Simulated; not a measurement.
# C2H8AlClSi: molecular dynamics

The plan is to follow the molecule's vibrations and see whether its bonds hold. The start is relaxed first. Runs: 150 steps of 0.25 fs under a Langevin thermostat at 1500 K; 150 steps of 0.5 fs under a Langevin thermostat at 3000 K. SMILES of the start: C[SiH](C)[AlH][Cl].

Method: UKS BHLYP/STO-3G.

## 1. The system as given

Bond lengths: C1–Si2 1.834 Å, Si2–C3 1.850 Å, Si2–Al4 2.375 Å, Al4–Cl5 2.268 Å, C1–H6 1.170 Å, C1–H7 1.063 Å, C1–H8 1.134 Å, Si2–H9 1.513 Å, C3–H10 1.067 Å, C3–H11 1.121 Å, C3–H12 1.165 Å, Al4–H13 1.504 Å. Angles (14 of 21 angles, heavy atoms first): C1–Si2–C3 107.5°, C1–Si2–Al4 112.7°, C3–Si2–Al4 108.0°, Si2–Al4–Cl5 116.7°, C1–Si2–H9 109.5°, C3–Si2–H9 110.8°, Al4–Si2–H9 108.4°, Si2–C1–H6 108.1°, Si2–C1–H7 112.3°, Si2–C1–H8 107.9°, Si2–C3–H10 111.4°, Si2–C3–H11 109.1°, Si2–C3–H12 108.7°, Si2–Al4–H13 124.6°.

As a file:

```xyz
13

C    -1.5012   -0.8341    0.1921
Si    0.1221   -0.0631    0.5598
C     1.4109   -1.0153   -0.3650
Al    0.2417    2.2025   -0.1419
Cl   -1.6205    3.0727   -1.1001
H    -2.3322   -0.2021    0.7194
H    -1.5469   -1.8472    0.5094
H    -1.6995   -0.7152   -0.9182
H     0.3810   -0.1168    2.0494
H     1.2546   -0.9601   -1.4190
H     1.4124   -2.0765   -0.0040
H     2.4578   -0.5724   -0.1102
H     1.4401    3.0928    0.0433
```

## 2. Preparing the start

The input, input.yaml:

```yaml
crystal:
  periodic: [false, false, false]
  atoms:
    - { symbol: C, position_ang: [-1.5012, -0.8341, 0.1921] }
    - { symbol: Si, position_ang: [0.1221, -0.0631, 0.5598] }
    - { symbol: C, position_ang: [1.4109, -1.0153, -0.365] }
    - { symbol: Al, position_ang: [0.2417, 2.2025, -0.1419] }
    - { symbol: Cl, position_ang: [-1.6205, 3.0727, -1.1001] }
    - { symbol: H, position_ang: [-2.3322, -0.2021, 0.7194] }
    - { symbol: H, position_ang: [-1.5469, -1.8472, 0.5094] }
    - { symbol: H, position_ang: [-1.6995, -0.7152, -0.9182] }
    - { symbol: H, position_ang: [0.381, -0.1168, 2.0494] }
    - { symbol: H, position_ang: [1.2546, -0.9601, -1.419] }
    - { symbol: H, position_ang: [1.4124, -2.0765, -0.004] }
    - { symbol: H, position_ang: [2.4578, -0.5724, -0.1102] }
    - { symbol: H, position_ang: [1.4401, 3.0928, 0.0433] }
magnetization:
  spin_polarized: true
basis:
  gaussian: { orbitals: STO-3G }
hamiltonian:
  xc: { name: BHLYP }
relax:
  f_tol: 0.02
  max_steps: 40
```

On the command line:

```console
$ dft run input.yaml --threads 1 --pin off --max-ram 2048MiB --backend cpu --events-out ev --progress --plain --runs-dir out
```

Log, shortened:

```text
Warning: RAYON_NUM_THREADS=1 ignored (pool sized by the plan → 1); use --threads N
[...]
Functional definition: BHLYP
[...]
598 factors; integrals over basis functions are off by at most 1.2e-5 eV
[...]
mean field -28871.07010750 eV, -1060.9922569363 hartree, gradient 1.1e-5 eV, S^2 0.000000; 0 other end points of the search recorded, 0 dependent functions left out
[...]
reference -28871.07026496 eV, -1060.9922627230 hartree; 32, 32 occupied and 13, 13 virtual orbitals, 598 factors
relax step   1: F+E_penalty+E_count = -28871.07010750 eV  Δ(F+E_penalty+E_count) = +0.000e0 eV  max|allowed force component| = 3.415e0 eV/Å  Δτ_max = 0.0000 Å  (23 SCF iters, accepted)
[...]
relax step   4: F+E_penalty+E_count = -28871.94781478 eV  Δ(F+E_penalty+E_count) = -2.015e-3 eV  max|allowed force component| = 3.939e-2 eV/Å  Δτ_max = 0.0226 Å  (21 SCF iters, accepted)
[...]
relax step   5: F+E_penalty+E_count = -28871.94804877 eV  Δ(F+E_penalty+E_count) = -2.340e-4 eV  max|allowed force component| = 1.745e-2 eV/Å  Δτ_max = 0.0071 Å  (21 SCF iters, accepted)
598 factors; integrals over basis functions are off by at most 1.1e-5 eV
mean field -28871.94804877 eV, -1061.0245206830 hartree, gradient 7.5e-6 eV, S^2 0.000000; 1 other end points of the search recorded, 0 dependent functions left out
[...]
reference -28871.94820410 eV, -1061.0245263914 hartree; 32, 32 occupied and 13, 13 virtual orbitals, 598 factors
Total energy: -28871.94820410 eV, -1061.0245263914 hartree
Atom 0 at    -1.539663    -0.789386     0.186612 Å, force     0.000482    -0.002806     0.001731 eV/Å
Atom 1 at     0.121949     0.004778     0.519501 Å, force     0.000632     0.012530    -0.005015 eV/Å
Atom 2 at     1.449204    -1.008555    -0.333013 Å, force    -0.002847     0.001369     0.002017 eV/Å
Atom 3 at     0.217278     2.208320    -0.116209 Å, force    -0.007306    -0.017453    -0.005368 eV/Å
Atom 4 at    -1.465973     3.058262    -1.008709 Å, force     0.000682     0.004272     0.002885 eV/Å
Atom 5 at    -2.342351    -0.269079     0.705899 Å, force     0.003047    -0.001584     0.000398 eV/Å
Atom 6 at    -1.553255    -1.826147     0.517805 Å, force     0.000834     0.000487     0.000183 eV/Å
Atom 7 at    -1.782083    -0.781813    -0.874258 Å, force    -0.002002    -0.000510    -0.000227 eV/Å
Atom 8 at     0.367966    -0.097531     1.932186 Å, force    -0.001873     0.003253    -0.000471 eV/Å
Atom 9 at     1.321917    -1.013955    -1.413988 Å, force     0.002957    -0.001178    -0.002347 eV/Å
Atom 10 at     1.422094    -2.044175     0.000432 Å, force     0.000975     0.001139     0.001028 eV/Å
Atom 11 at     2.446173    -0.625358    -0.122403 Å, force    -0.001713    -0.000289    -0.000238 eV/Å
Atom 12 at     1.357045     3.149839     0.021146 Å, force     0.006132     0.000771     0.005422 eV/Å
Dipole moment:     0.480071    -0.241299     0.250341 e Å
```

Run time: 11 s. Hardware: 1 thread of AMD EPYC 9R45 (Zen 5), shared host; peak memory 0.19 GiB.

Relaxation path:

```
step  energy from step 1 (eV)  largest force component (eV/Å)
   1                   0.0000                          3.4153
   2                  -0.8455                          0.9138
   3                  -0.8757                          0.1278
   4                  -0.8777                          0.0394
   5                  -0.8779                          0.0175
```

Step 1 is the start.

After: Bond lengths: C1–Si2 1.871 Å, Si2–C3 1.875 Å, Si2–Al4 2.295 Å, Al4–Cl5 2.086 Å, C1–H6 1.088 Å, C1–H7 1.088 Å, C1–H8 1.088 Å, Si2–H9 1.438 Å, C3–H10 1.088 Å, C3–H11 1.088 Å, C3–H12 1.089 Å, Al4–H13 1.485 Å. Angles (14 of 21 angles, heavy atoms first): C1–Si2–C3 108.6°, C1–Si2–Al4 113.3°, C3–Si2–Al4 111.3°, Si2–Al4–Cl5 118.4°, C1–Si2–H9 107.2°, C3–Si2–H9 106.7°, Al4–Si2–H9 109.5°, Si2–C1–H6 111.5°, Si2–C1–H7 111.2°, Si2–C1–H8 111.6°, Si2–C3–H10 111.8°, Si2–C3–H11 110.9°, Si2–C3–H12 111.7°, Si2–Al4–H13 128.0°.

## 3. Run 1

150 steps of 0.25 fs under a Langevin thermostat at 1500 K, from the relaxed start. H is given a mass of 10 u.

The input, input.yaml:

```yaml
crystal:
  periodic: [false, false, false]
  atoms:
    - { symbol: C, position_ang: [-1.539663, -0.789386, 0.186612] }
    - { symbol: Si, position_ang: [0.121949, 0.004778, 0.519501] }
    - { symbol: C, position_ang: [1.449204, -1.008555, -0.333013] }
    - { symbol: Al, position_ang: [0.217278, 2.20832, -0.116209] }
    - { symbol: Cl, position_ang: [-1.465973, 3.058262, -1.008709] }
    - { symbol: H, position_ang: [-2.342351, -0.269079, 0.705899] }
    - { symbol: H, position_ang: [-1.553255, -1.826147, 0.517805] }
    - { symbol: H, position_ang: [-1.782083, -0.781813, -0.874258] }
    - { symbol: H, position_ang: [0.367966, -0.097531, 1.932186] }
    - { symbol: H, position_ang: [1.321917, -1.013955, -1.413988] }
    - { symbol: H, position_ang: [1.422094, -2.044175, 0.000432] }
    - { symbol: H, position_ang: [2.446173, -0.625358, -0.122403] }
    - { symbol: H, position_ang: [1.357045, 3.149839, 0.021146] }
magnetization:
  spin_polarized: true
basis:
  gaussian: { orbitals: STO-3G }
hamiltonian:
  xc: { name: BHLYP }
md:
  timestep: 0.25
  n_steps: 150
  ensemble: nvt_langevin
  temperature: 1500.0
  initial_velocities: maxwell_boltzmann
  seed: 983818
  friction: 0.01
  masses: [{ species: H, mass: 10.0 }]
```

On the command line:

```console
$ dft run input.yaml --threads 1 --pin off --max-ram 2048MiB --backend cpu --events-out ev --progress --plain --runs-dir out
```

Log, shortened:

```text
Warning: RAYON_NUM_THREADS=1 ignored (pool sized by the plan → 1); use --threads N
[...]
[... 1 set-up line as earlier in the session ...]
[...]
598 factors; integrals over basis functions are off by at most 1.2e-5 eV
[...]
mean field -28871.94804619 eV, -1061.0245205880 hartree, gradient 5.5e-6 eV, S^2 0.000000; 0 other end points of the search recorded, 0 dependent functions left out
[...]
reference -28871.94820146 eV, -1061.0245262943 hartree; 32, 32 occupied and 13, 13 virtual orbitals, 598 factors
md step     0: t =     0.00 fs  T =  1384.6 K  F+E_penalty+E_count = -28871.94804619 eV  E_kin = 2.326680 eV  (23 SCF iters)
[...]
md step    18: t =     4.50 fs  T =   841.2 K  F+E_penalty+E_count = -28871.51648086 eV  E_kin = 1.413461 eV  (21 SCF iters)
[...]
md step    36: t =     9.00 fs  T =   713.5 K  F+E_penalty+E_count = -28871.30032015 eV  E_kin = 1.198992 eV  (21 SCF iters)
[...]
md step    54: t =    13.50 fs  T =   803.6 K  F+E_penalty+E_count = -28871.21167247 eV  E_kin = 1.350383 eV  (20 SCF iters)
[...]
md step    72: t =    18.00 fs  T =   854.5 K  F+E_penalty+E_count = -28871.15900525 eV  E_kin = 1.435946 eV  (20 SCF iters)
md step    73: t =    18.25 fs  T =   894.2 K  F+E_penalty+E_count = -28871.17240417 eV  E_kin = 1.502519 eV  (20 SCF iters)
```

## 4. More of the same log: dynamics from the start

The log, continued, shortened:

```text
md step    74: t =    18.50 fs  T =   893.9 K  F+E_penalty+E_count = -28871.18726060 eV  E_kin = 1.502031 eV  (20 SCF iters)
[...]
md step    93: t =    23.25 fs  T =   969.6 K  F+E_penalty+E_count = -28871.02239333 eV  E_kin = 1.629233 eV  (20 SCF iters)
[...]
md step   112: t =    28.00 fs  T =   850.2 K  F+E_penalty+E_count = -28870.50381658 eV  E_kin = 1.428663 eV  (20 SCF iters)
[...]
md step   131: t =    32.75 fs  T =   994.6 K  F+E_penalty+E_count = -28870.40074573 eV  E_kin = 1.671275 eV  (21 SCF iters)
[...]
md step   149: t =    37.25 fs  T =   856.9 K  F+E_penalty+E_count = -28869.81106802 eV  E_kin = 1.439934 eV  (21 SCF iters)
[...]
md step   150: t =    37.50 fs  T =   906.8 K  F+E_penalty+E_count = -28869.81872043 eV  E_kin = 1.523757 eV  (24 SCF iters)
Total energy: -28869.81887796 eV, -1060.9462750988 hartree
[...]
Atom 3 at     0.372387     2.181284    -0.233060 Å, force    -1.496631     1.228664    -1.829568 eV/Å
Atom 4 at    -1.562521     3.100620    -1.071768 Å, force     2.357989    -1.042948     1.144716 eV/Å
Atom 5 at    -2.627871    -0.398861     0.473224 Å, force     1.219198     0.898714    -0.631086 eV/Å
Atom 6 at    -1.637220    -1.784156     0.428598 Å, force     0.321226     1.321570    -0.477135 eV/Å
Atom 7 at    -1.608686    -0.806745    -0.963830 Å, force    -0.271548     0.564064    -1.635069 eV/Å
Atom 8 at     0.743469    -0.127599     1.967411 Å, force    -1.881861    -0.033670    -0.944377 eV/Å
Atom 9 at     1.335752    -1.239660    -1.288696 Å, force    -0.055929    -0.125590    -3.963834 eV/Å
Atom 10 at     1.287606    -1.902801     0.275245 Å, force     0.810179     1.185753    -1.212056 eV/Å
Atom 11 at     2.309057    -0.434157     0.059626 Å, force    -1.145245    -1.188862    -1.597402 eV/Å
Atom 12 at     1.591866     3.003049    -0.849862 Å, force    -1.457633    -1.133594     1.140655 eV/Å
Dipole moment:     0.574655    -0.488485     0.600098 e Å
```

It took 4.3 min on 1 thread of AMD EPYC 9R45 (Zen 5), shared host; peak memory 0.18 GiB.

## 5. Frames and traces

The trajectory, every 6 steps (energies from step 0):

```
time (fs)  T (K)  potential energy change (meV/atom)
      0.0   1385                                 0.0
      1.5   1116                                 6.1
      3.0    978                                19.4
      4.5    841                                33.2
      6.0    764                                43.6
      7.5    725                                48.4
      9.0    714                                49.8
     10.5    885                                48.6
     12.0    816                                49.5
     13.5    804                                56.6
     15.0    769                                64.2
     16.5    732                                65.6
     18.0    855                                60.7
     19.5    952                                54.3
     21.0   1095                                53.4
     22.5    956                                63.1
     24.0    891                                80.6
     25.5    834                                98.3
     27.0    819                               109.0
     28.5    810                               110.9
     30.0    921                               109.2
     31.5    985                               110.7
     33.0    973                               121.8
     34.5    884                               143.1
     36.0    796                               160.4
     37.5    907                               163.8
```

time (fs), T (K) and a bar:
```
      0.0       1385 ##############################
      1.8       1068 #################
      3.2       1003 ##############
      5.0        840 #######
      6.5        801 #####
      8.2        670 
      9.8        738 ###
     11.5        820 ######
     13.0        794 #####
     14.8        792 #####
     16.2        702 #
     18.0        855 ########
     19.5        952 ############
     21.2       1101 ##################
     22.8        963 ############
     24.5        813 ######
     26.0        877 #########
     27.8        857 ########
     29.2        872 ########
     31.0        989 #############
     32.5        970 #############
     34.2        937 ###########
     35.8        783 #####
     37.5        907 ##########
```

## 6. Positions and forces

Positions (Å) and forces (eV/Å):

```xyz
13
time_fs=4.8 T=840 dE=0.4575
C    -1.564   -0.824    0.253    0.097    2.567   -2.981
Si    0.119    0.035    0.536   -0.854   -0.514    0.674
C     1.450   -0.999   -0.273   -1.558   -0.384   -3.548
Al    0.199    2.243   -0.167    0.633   -1.823    0.832
Cl   -1.452    3.030   -1.010   -1.366    0.749   -0.711
H    -2.436   -0.276    0.653    0.724   -0.582    0.427
H    -1.559   -1.860    0.525   -0.215   -0.627    0.221
H    -1.724   -0.712   -0.873    0.146   -0.898    1.811
H     0.379   -0.123    1.945    0.065    0.342   -0.034
H     1.352   -1.009   -1.432    0.123   -0.021    2.647
H     1.459   -2.034    0.041   -0.246   -0.282    0.191
H     2.409   -0.619   -0.078    1.722    0.781    0.447
H     1.368    3.089   -0.085    0.729    0.692    0.025
13
time_fs=9.5 T=744 dE=0.6417
C    -1.583   -0.809    0.269    0.241    1.153   -2.649
Si    0.093    0.063    0.557   -0.550   -1.066    0.757
C     1.427   -0.993   -0.261   -0.093    0.125   -2.025
Al    0.191    2.256   -0.196    1.062   -2.551    1.321
Cl   -1.448    3.010   -1.006   -2.257    1.181   -1.132
H    -2.505   -0.291    0.589    0.818   -0.522    0.831
H    -1.567   -1.893    0.522   -0.262    1.096   -0.242
H    -1.678   -0.656   -0.850   -0.023   -1.245    1.297
H     0.394   -0.147    1.956    0.002    0.526   -0.090
H     1.386   -1.026   -1.393   -0.137    0.069    1.721
H     1.492   -2.017    0.082   -0.621   -0.335    0.146
H     2.396   -0.600   -0.016    0.656    0.588    0.073
H     1.375    3.053   -0.192    1.165    0.981   -0.009
13
time_fs=14.0 T=807 dE=0.7749
C    -1.591   -0.789    0.243    0.176    0.041    0.898
Si    0.065    0.095    0.593   -0.144   -1.765   -0.566
C     1.395   -0.978   -0.288    2.205    0.150    3.764
Al    0.200    2.239   -0.231    1.271   -1.667    1.226
Cl   -1.464    3.001   -1.012   -1.965    1.054   -0.981
H    -2.545   -0.310    0.534    0.887   -0.338    0.826
H    -1.583   -1.889    0.514   -0.105    1.813   -0.582
H    -1.624   -0.631   -0.803   -0.258   -0.995   -1.773
H     0.425   -0.145    1.949    0.016    0.448    0.498
H     1.421   -1.048   -1.332   -0.405    0.089   -2.070
H     1.486   -2.018    0.116   -0.775    1.021   -0.436
H     2.401   -0.546    0.025   -1.514   -0.407   -0.739
H     1.411    3.038   -0.280    0.613    0.557   -0.068
13
time_fs=18.8 T=911 dE=0.7451
C    -1.580   -0.769    0.228   -1.516    0.411    2.568
Si    0.042    0.105    0.630    0.229   -1.531   -1.648
C     1.382   -0.956   -0.252    1.276   -0.420    2.155
Al    0.226    2.211   -0.246    0.289   -0.443    0.481
Cl   -1.495    3.008   -1.027   -0.577    0.408   -0.320
H    -2.590   -0.337    0.498    1.806   -0.286    0.508
H    -1.610   -1.846    0.480    0.265    0.819   -0.354
H    -1.578   -0.617   -0.791   -0.223   -0.652   -3.265
H     0.476   -0.124    1.931    0.047    0.276    1.528
H     1.428   -1.083   -1.309   -0.544    0.480   -1.216
H     1.455   -2.004    0.130   -0.496    1.135   -0.018
H     2.356   -0.501    0.042   -0.703   -0.383   -0.388
H     1.456    3.010   -0.385    0.147    0.187   -0.030
13
time_fs=23.5 T=941 dE=0.9641
C    -1.577   -0.746    0.237   -1.820    1.929   -1.350
Si    0.028    0.088    0.652    0.758   -0.824   -1.636
C     1.389   -0.949   -0.189   -1.380    0.545   -4.232
Al    0.272    2.177   -0.240   -0.962    0.876   -0.537
Cl   -1.531    3.033   -1.044    1.050   -0.413    0.457
H    -2.603   -0.379    0.488    1.563    0.442    0.407
H    -1.642   -1.774    0.440    0.542   -1.876    0.403
H    -1.548   -0.629   -0.852   -0.327   -0.577   -0.002
H     0.548   -0.123    1.913   -0.123    0.258    1.981
H     1.417   -1.132   -1.341   -0.563    1.241    2.486
H     1.412   -1.943    0.137    0.026   -1.757    1.442
H     2.307   -0.486    0.046    1.552    0.418    0.417
H     1.496    3.009   -0.494   -0.318   -0.264    0.163
13
time_fs=28.0 T=850 dE=1.4442
C    -1.611   -0.729    0.225    1.184    1.436   -3.500
Si    0.018    0.059    0.655    0.768    0.334   -1.158
C     1.384   -0.922   -0.187   -2.011   -0.955   -5.026
Al    0.309    2.160   -0.233   -1.025    1.783   -1.278
Cl   -1.553    3.060   -1.057    1.836   -0.828    0.850
H    -2.589   -0.419    0.486   -0.792    1.578    0.672
H    -1.648   -1.737    0.418    0.538   -3.193    0.806
H    -1.537   -0.677   -0.910   -0.676   -0.107    1.704
H     0.613   -0.119    1.911   -0.557    0.225    1.480
H     1.391   -1.165   -1.357   -0.289    1.684    3.177
H     1.373   -1.910    0.166    0.210   -1.656    1.363
H     2.292   -0.475    0.068    1.991    0.668    0.335
H     1.548    3.030   -0.612   -1.176   -0.969    0.573
13
time_fs=32.8 T=995 dE=1.5473
C    -1.624   -0.689    0.160    1.610   -3.068   -0.484
Si    0.016    0.031    0.649    1.484    1.536   -0.806
C     1.358   -0.907   -0.272    0.346   -1.995    2.226
Al    0.344    2.160   -0.230   -1.035    2.066   -1.736
Cl   -1.564    3.081   -1.063    2.211   -1.014    1.039
H    -2.586   -0.431    0.483   -1.435    1.944    0.542
H    -1.639   -1.751    0.421    0.555   -0.094    0.175
H    -1.569   -0.749   -0.927   -0.528    0.582   -0.029
H     0.693   -0.123    1.931   -1.325    0.096    0.080
H     1.362   -1.206   -1.306   -0.103    1.073   -0.781
H     1.329   -1.907    0.217    0.360    0.743   -0.176
H     2.307   -0.451    0.082   -0.480   -0.494   -1.024
H     1.586    3.046   -0.730   -1.660   -1.375    0.974
13
time_fs=37.5 T=907 dE=2.1293
C    -1.629   -0.702    0.086   -0.730   -3.307    3.594
Si    0.024    0.003    0.647    1.850    2.156   -1.121
C     1.361   -0.935   -0.323    0.480   -0.524    7.532
Al    0.372    2.181   -0.233   -1.497    1.229   -1.830
Cl   -1.562    3.101   -1.072    2.358   -1.043    1.145
H    -2.628   -0.399    0.473    1.219    0.899   -0.631
H    -1.637   -1.784    0.429    0.321    1.322   -0.477
H    -1.609   -0.807   -0.964   -0.272    0.564   -1.635
H     0.744   -0.128    1.967   -1.882   -0.034   -0.944
H     1.336   -1.240   -1.289   -0.056   -0.126   -3.964
H     1.288   -1.903    0.275    0.810    1.186   -1.212
H     2.309   -0.434    0.060   -1.145   -1.189   -1.597
H     1.592    3.003   -0.850   -1.458   -1.134    1.141
```

On run 1: Against a set 1500 K the second half averages 912 K with a spread of 80 K; 104 meV/atom has gone into potential energy, and a thermostat that acts over some 100 fs has not made it up in 38 fs. The bonding pattern survives the run.

## 7. Run 2

150 steps of 0.5 fs under a Langevin thermostat at 3000 K, from the relaxed start.

Changes to input.yaml since step 3:

```diff
@@ -23,9 +23,8 @@
 md:
-  timestep: 0.25
+  timestep: 0.5
   n_steps: 150
   ensemble: nvt_langevin
-  temperature: 1500.0
+  temperature: 3000.0
   initial_velocities: maxwell_boltzmann
-  seed: 983818
-  friction: 0.01
-  masses: [{ species: H, mass: 10.0 }]
+  seed: 265043
+  friction: 0.001
```

On the command line:

```console
$ dft run input.yaml --threads 1 --pin off --max-ram 2048MiB --backend cpu --events-out ev --progress --plain --runs-dir out
```

Log, shortened:

```text
Warning: RAYON_NUM_THREADS=1 ignored (pool sized by the plan → 1); use --threads N
[...]
[... 1 set-up line as earlier in the session ...]
[...]
598 factors; integrals over basis functions are off by at most 1.2e-5 eV
[...]
mean field -28871.94804619 eV, -1061.0245205880 hartree, gradient 5.5e-6 eV, S^2 0.000000; 0 other end points of the search recorded, 0 dependent functions left out
[...]
reference -28871.94820146 eV, -1061.0245262943 hartree; 32, 32 occupied and 13, 13 virtual orbitals, 598 factors
md step     0: t =     0.00 fs  T =  2769.2 K  F+E_penalty+E_count = -28871.94804619 eV  E_kin = 4.653360 eV  (23 SCF iters)
[...]
md step    18: t =     9.00 fs  T =  1953.7 K  F+E_penalty+E_count = -28870.51817762 eV  E_kin = 3.282957 eV  (23 SCF iters)
[...]
md step    36: t =    18.00 fs  T =  1898.1 K  F+E_penalty+E_count = -28870.46554434 eV  E_kin = 3.189454 eV  (23 SCF iters)
[...]
md step    54: t =    27.00 fs  T =  1770.8 K  F+E_penalty+E_count = -28870.21677344 eV  E_kin = 2.975694 eV  (23 SCF iters)
[...]
md step    72: t =    36.00 fs  T =  1187.0 K  F+E_penalty+E_count = -28869.32697327 eV  E_kin = 1.994636 eV  (24 SCF iters)
md step    73: t =    36.50 fs  T =  1270.4 K  F+E_penalty+E_count = -28869.45810563 eV  E_kin = 2.134774 eV  (24 SCF iters)
```

(Continued in part 2 of 2.)
